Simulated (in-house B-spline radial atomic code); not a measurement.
# Hs⁺: starting-point dependence of G0W0 and RPA, part 2 of 2

G0W0 and RPA are one-shot methods. How much does the choice of start matter for Hs⁺?

An in-house B-spline radial atomic code; all electrons, scalar-relativistic (spin-free one-electron X2C), finite nucleus. Records are in hartree. Earlier steps stand in the parts before.

## (14) ωB97X start

Settings of the run:

```ini
Z = 108
electrons = 107.0
configuration = [Rn] 5f14 6d5 7s2
hamiltonian = x2c
method = wb97x
lmax = 9
rms_radius = 5.966643181944908
spin_polarised = True
box_radius = 23.78
intervals = 69
```

Results of the run:

```text
{
  "status": "converged",
  "energies [hartree]": {
    "mean_field": -42617.03256,
    "exx_total": -42600.85931,
    "exchange": -652.3761063,
    "rpa": -10.1824,
    "rpa_summed": -9.8416341,
    "direct_second_order": -11.526409,
    "second_order_exchange": 2.7758697,
    "sosex": 2.6316102
  },
  "rpa_by_multipole [hartree]": [-1.91128, -3.37289, -1.64808, -1.18076, -0.702413, -0.475827, -0.287369, -0.156, -0.0698871, -0.0262266, -0.00871569, -0.00188275, -0.00029866],
  "polarisability [bohr^3: independent particles, RPA]": [34.6765, 18.2648],
  "gap [hartree]": 0.347383,
  "levels [hartree]": [
    {"name": "7s down", "occ": 1, "e": -0.6478602, "sx": -0.4665954, "vxc": -0.5353538, "sc": -0.07526103, "z": 0.9543527, "qp": -0.6555684, "tail": -0.00120556},
    {"name": "6d up", "occ": 1, "e": -0.6927991, "sx": -1.005096, "vxc": -0.9463767, "sc": -0.005097805, "z": 0.9258011, "qp": -0.7593016, "tail": -0.002685217},
    {"name": "7s up", "occ": 1, "e": -0.70981, "sx": -0.6546866, "vxc": -0.6405622, "sc": -0.03943725, "z": 0.9296549, "qp": -0.7646711, "tail": -0.001299421},
    {"name": "5f down", "occ": 1, "e": -2.117507, "sx": -2.737386, "vxc": -2.469065, "sc": 0.1432919, "z": 0.8812852, "qp": -2.249706, "tail": -0.007170064},
    {"name": "6d down", "occ": 0, "e": -0.3004773, "sx": -0.3526719, "vxc": -0.4802249, "sc": -0.1137896, "z": 0.9340135, "qp": -0.2891592, "tail": -0.002445285}
  ],
  "ion_energies [hartree]": {
    "mean_field": -42616.35292,
    "exx_total": -42600.29413,
    "exchange": -652.2594186,
    "rpa": -10.103572,
    "rpa_summed": -9.7632787,
    "direct_second_order": -11.398132,
    "second_order_exchange": 2.7574544,
    "sosex": 2.6200927
  }
}
```

Run time: 32 s. Hardware: 1 thread, shared host.

The 7s↓ level moves from -17.63 to -17.84 eV (weight 0.95).

## (15) PBEsol start

The settings differ from step 14 so:

```diff
@@ -4,3 +4,3 @@
 hamiltonian = x2c
-method = wb97x
+method = pbesol
 lmax = 9
```

Results of the run:

```text
{
  "status": "converged",
  "energies [hartree]": {
    "mean_field": -42604.39824,
    "exx_total": -42600.83702,
    "exchange": -652.1676147,
    "rpa": -10.410792,
    "rpa_summed": -10.068189,
    "direct_second_order": -11.944809,
    "second_order_exchange": 2.8829164,
    "sosex": 2.7033148
  },
  "rpa_by_multipole [hartree]": [-1.9482, -3.47823, -1.68482, -1.20646, -0.712582, -0.482451, -0.290292, -0.157438, -0.0703896, -0.0263849, -0.00875842, -0.00188945, -0.000299682],
  "polarisability [bohr^3: independent particles, RPA]": [56.9702, 24.1922],
  "gap [hartree]": 0.06881368,
  "levels [hartree]": [
    {"name": "7s down", "occ": 1, "e": -0.5199627, "sx": -0.4730583, "vxc": -0.4107344, "sc": -0.08077916, "z": 0.9053603, "qp": -0.6642639, "tail": -0.001198249},
    {"name": "6d down", "occ": 0, "e": -0.451149, "sx": -0.3916959, "vxc": -0.671706, "sc": -0.1320556, "z": 0.7478824, "qp": -0.3053518, "tail": -0.00215744}
  ],
  "ion_energies [hartree]": {
    "mean_field": -42603.74909,
    "exx_total": -42600.2749,
    "exchange": -652.0534636,
    "rpa": -10.307542,
    "rpa_summed": -9.9654518,
    "direct_second_order": -11.753544,
    "second_order_exchange": 2.8435728,
    "sosex": 2.6821593
  }
}
```

Wall time 37 s (1 thread, shared host).

G0W0 moves 7s↓ down by 3.93 eV, to -18.08 eV.

## (16) BLYP start

The settings differ from step 15 so:

```diff
@@ -4,3 +4,3 @@
 hamiltonian = x2c
-method = pbesol
+method = b88,lyp
 lmax = 9
```

Results of the run:

```text
{
  "status": "converged",
  "energies [hartree]": {
    "mean_field": -42617.34155,
    "exx_total": -42600.82857,
    "exchange": -652.2858377,
    "rpa": -10.409932,
    "rpa_summed": -10.067402,
    "direct_second_order": -11.943753,
    "second_order_exchange": 2.8822993,
    "sosex": 2.7029346
  },
  "rpa_by_multipole [hartree]": [-1.94844, -3.47815, -1.68453, -1.2062, -0.712438, -0.482323, -0.290222, -0.1574, -0.0703716, -0.0263777, -0.00875697, -0.00188925, -0.00029966],
  "polarisability [bohr^3: independent particles, RPA]": [58.5066, 24.8541],
  "gap [hartree]": 0.0731789,
  "levels [hartree]": [
    {"name": "7s down", "occ": 1, "e": -0.5275061, "sx": -0.4720527, "vxc": -0.4137194, "sc": -0.08013693, "z": 0.9039253, "qp": -0.6671683, "tail": -0.00119191},
    {"name": "6d down", "occ": 0, "e": -0.4543272, "sx": -0.3872111, "vxc": -0.6635701, "sc": -0.1309073, "z": 0.715289, "qp": -0.3109208, "tail": -0.002045165}
  ],
  "ion_energies [hartree]": {
    "mean_field": -42616.67408,
    "exx_total": -42600.26543,
    "exchange": -652.1676869,
    "rpa": -10.307772,
    "rpa_summed": -9.9657643,
    "direct_second_order": -11.754824,
    "second_order_exchange": 2.8442155,
    "sosex": 2.6823939
  }
}
```

It took 30 s on 1 thread, shared host.

The 7s↓ level moves from -14.35 to -18.15 eV (weight 0.90).

## (17) r2SCAN0 start

The settings differ from step 16 so:

```diff
@@ -4,3 +4,3 @@
 hamiltonian = x2c
-method = b88,lyp
+method = r2scan0
 lmax = 9
```

Results of the run:

```text
{
  "status": "converged",
  "energies [hartree]": {
    "mean_field": -42611.84808,
    "exx_total": -42600.91379,
    "exchange": -652.4124273,
    "rpa": -10.166497,
    "rpa_summed": -9.8283166,
    "direct_second_order": -11.545869,
    "second_order_exchange": 2.7863077,
    "sosex": 2.6330692
  },
  "rpa_by_multipole [hartree]": [-1.90206, -3.38508, -1.64437, -1.17827, -0.698652, -0.473233, -0.28547, -0.15496, -0.0693762, -0.0260248, -0.00865015, -0.00186831, -0.000296297],
  "polarisability [bohr^3: independent particles, RPA]": [45.6434, 21.5992],
  "gap [hartree]": 0.1684754,
  "levels [hartree]": [
    {"name": "7s down", "occ": 1, "e": -0.5466066, "sx": -0.4522177, "vxc": -0.4214093, "sc": -0.07676748, "z": 0.9368463, "qp": -0.6553, "tail": -0.001117461},
    {"name": "6d down", "occ": 0, "e": -0.3781312, "sx": -0.3711278, "vxc": -0.5801557, "sc": -0.1300743, "z": 0.8660374, "qp": -0.3014973, "tail": -0.002319624}
  ],
  "ion_energies [hartree]": {
    "mean_field": -42611.22072,
    "exx_total": -42600.34856,
    "exchange": -652.2950699,
    "rpa": -10.077858,
    "rpa_summed": -9.7401722,
    "direct_second_order": -11.3931,
    "second_order_exchange": 2.7608877,
    "sosex": 2.6182244
  }
}
```

Wall time 26 s (1 thread, shared host).

G0W0 moves 7s↓ down by 2.96 eV, to -17.83 eV.

## (18) Exchange-only LDA start

The settings differ from step 17 so:

```diff
@@ -4,3 +4,3 @@
 hamiltonian = x2c
-method = r2scan0
+method = lda,
 lmax = 9
```

Results of the run:

```text
{
  "status": "converged",
  "energies [hartree]": {
    "mean_field": -42578.97662,
    "exx_total": -42600.82381,
    "exchange": -651.9053988,
    "rpa": -10.411953,
    "rpa_summed": -10.069651,
    "direct_second_order": -11.949168,
    "second_order_exchange": 2.8833216,
    "sosex": 2.7032899
  },
  "rpa_by_multipole [hartree]": [-1.95176, -3.47903, -1.68365, -1.20601, -0.712142, -0.482103, -0.290046, -0.157288, -0.0703277, -0.0263586, -0.00875135, -0.00188746, -0.000299439],
  "polarisability [bohr^3: independent particles, RPA]": [60.8731, 25.7287],
  "gap [hartree]": 0.07379068,
  "levels [hartree]": [
    {"name": "7s down", "occ": 1, "e": -0.4757599, "sx": -0.4622021, "vxc": -0.3479025, "sc": -0.07379326, "z": 0.8974948, "qp": -0.6650095, "tail": -0.001156754}
  ],
  "ion_energies [hartree]": {
    "mean_field": -42578.37826,
    "exx_total": -42600.26021,
    "exchange": -651.7888356,
    "rpa": -10.309953,
    "rpa_summed": -9.9681813,
    "direct_second_order": -11.759959,
    "second_order_exchange": 2.8462768,
    "sosex": 2.6835515
  }
}
```

Wall time 35 s (1 thread, shared host).

Highest level 7s↓: -12.95 eV in the start, -18.10 eV after G0W0, weight 0.90.

## (19) Comparison

```tsv
start	level	mean field (eV)	G0W0 (eV)	weight	RPA (hartree)	RPA+SOSEX (hartree)	α, direct RPA (bohr³)	time	miss (eV)
Hartree-Fock	7s↓	-15.67	-17.50	0.960	-9.80482	-7.26489	19.00	38 s	-0.701
LDA (VWN5)	7s↓	-14.62	-18.15	0.906	-10.41487	-7.71109	24.15	44 s	-0.0533
PBE	7s↓	-14.11	-18.07	0.904	-10.40811	-7.70527	24.50	38 s	-0.126
PBE0	7s↓	-14.80	-17.93	0.929	-10.24222	-7.58737	22.23	37 s	-0.274
r2SCAN	7s↓	-14.12	-17.94	0.921	-10.29656	-7.62724	23.26	40 s	-0.257
HSE06	7s↓	-14.53	-17.98	0.921	-10.25676	-7.59624	23.12	37 s	-0.225
B3LYP	7s↓	-15.07	-18.04	0.925	-10.27635	-7.61234	22.90	40 s	-0.162
SCAN	7s↓	-14.42	-18.13	0.916	-10.34109	-7.65563	23.54	28 s	-0.0676
TPSS	7s↓	-13.92	-18.05	0.905	-10.38657	-7.68996	24.24	28 s	-0.154
BHandHLYP	7s↓	-15.74	-17.85	0.943	-10.08985	-7.47651	20.82	35 s	-0.348
CAM-B3LYP	7s↓	-16.42	-17.94	0.945	-10.21072	-7.56909	20.23	36 s	-0.256
LC-ωPBE	7s↓	-17.19	-17.79	0.955	-10.22097	-7.58068	18.06	35 s	-0.411
ωB97X	7s↓	-17.63	-17.84	0.954	-10.18240	-7.55079	18.26	32 s	-0.361
PBEsol	7s↓	-14.15	-18.08	0.905	-10.41079	-7.70748	24.19	37 s	-0.124
BLYP	7s↓	-14.35	-18.15	0.904	-10.40993	-7.70700	24.85	30 s	-0.0454
r2SCAN0	7s↓	-14.87	-17.83	0.937	-10.16650	-7.53343	21.60	26 s	-0.368
exchange-only LDA	7s↓	-12.95	-18.10	0.897	-10.41195	-7.70866	25.73	35 s	-0.104
```

The miss is the G0W0 removal energy (the level with its sign changed) less the semi-empirical ionisation energy, 18.200 ± 0.5 eV. Times are single runs on a shared host.

Energy to remove one electron as a difference of total energies (eV), each species on its own start:

```tsv
start	mean field	HF functional	RPA	RPA+SOSEX	second order
Hartree-Fock	15.42	15.42	17.36	17.08	18.02
LDA (VWN5)	18.30	15.30	18.11	17.53	19.44
PBE	17.72	15.30	18.10	17.53	19.42
PBE0	17.40	15.34	17.84	17.41	18.96
r2SCAN	17.12	15.36	18.00	17.50	19.23
HSE06	17.45	15.33	17.92	17.45	19.09
B3LYP	18.08	15.35	17.89	17.45	19.04
SCAN	17.52	15.27	17.99	17.45	19.28
TPSS	17.50	15.31	18.07	17.50	19.36
BHandHLYP	17.65	15.38	17.67	17.31	18.59
CAM-B3LYP	18.04	15.35	17.64	17.29	18.60
LC-ωPBE	17.24	15.32	17.48	17.17	18.34
ωB97X	18.49	15.38	17.52	17.21	18.37
PBEsol	17.66	15.30	18.11	17.53	19.43
BLYP	18.16	15.32	18.10	17.54	19.43
r2SCAN0	17.07	15.38	17.79	17.39	18.85
exchange-only LDA	16.28	15.34	18.11	17.57	19.48
```

## (20) Summary of results

What follows sums up all 2 parts.

| quantity | value |
| --- | --- |
| highest level, mean field (range over the runs) | -17.63 to -12.95 eV |
| highest level, G0W0 (range over the runs) | -18.15 to -17.50 eV |
| RPA correlation energy | -10.41 to -9.80 hartree |
| RPA+SOSEX | -7.7111 to -7.2649 hartree |
| semi-empirical ionisation energy (7s shell) | 18.200 ± 0.5 eV (NIST Atomic Spectra Database, ionization energies) |
| G0W0 removal energy less that value | -0.701 to -0.0454 eV |

In words: The starts spread the highest level over 4.68 eV; after G0W0 0.66 eV remain, 14 % of that. On the semilocal starts the correction is downwards, 3.5 to 5.1 eV, since their self-interaction lifts occupied levels. RPA gives the most correlation on LDA (VWN5) and the least on Hartree-Fock (5.9 % apart); over the runs it loosely follows the gap of the start, as smaller excitation energies give more correlation. Against the semi-empirical ionisation energy, 18.200 ± 0.5 eV, G0W0 is nearest on BLYP (-0.045 eV) and farthest on Hartree-Fock (-0.70 eV). The tabulated value's own uncertainty covers most of the miss, so the miss is not established. Read as a removal energy, the bare PBE level is off by -4.09 eV (-22 %) and the nearest bare level, ωB97X's, by -0.571 eV. As differences of total energies the mean miss over the starts is 0.77 eV for mean field, 0.33 eV for RPA, 0.79 eV for RPA+SOSEX. The reference's uncertainty exceeds the spread between them.
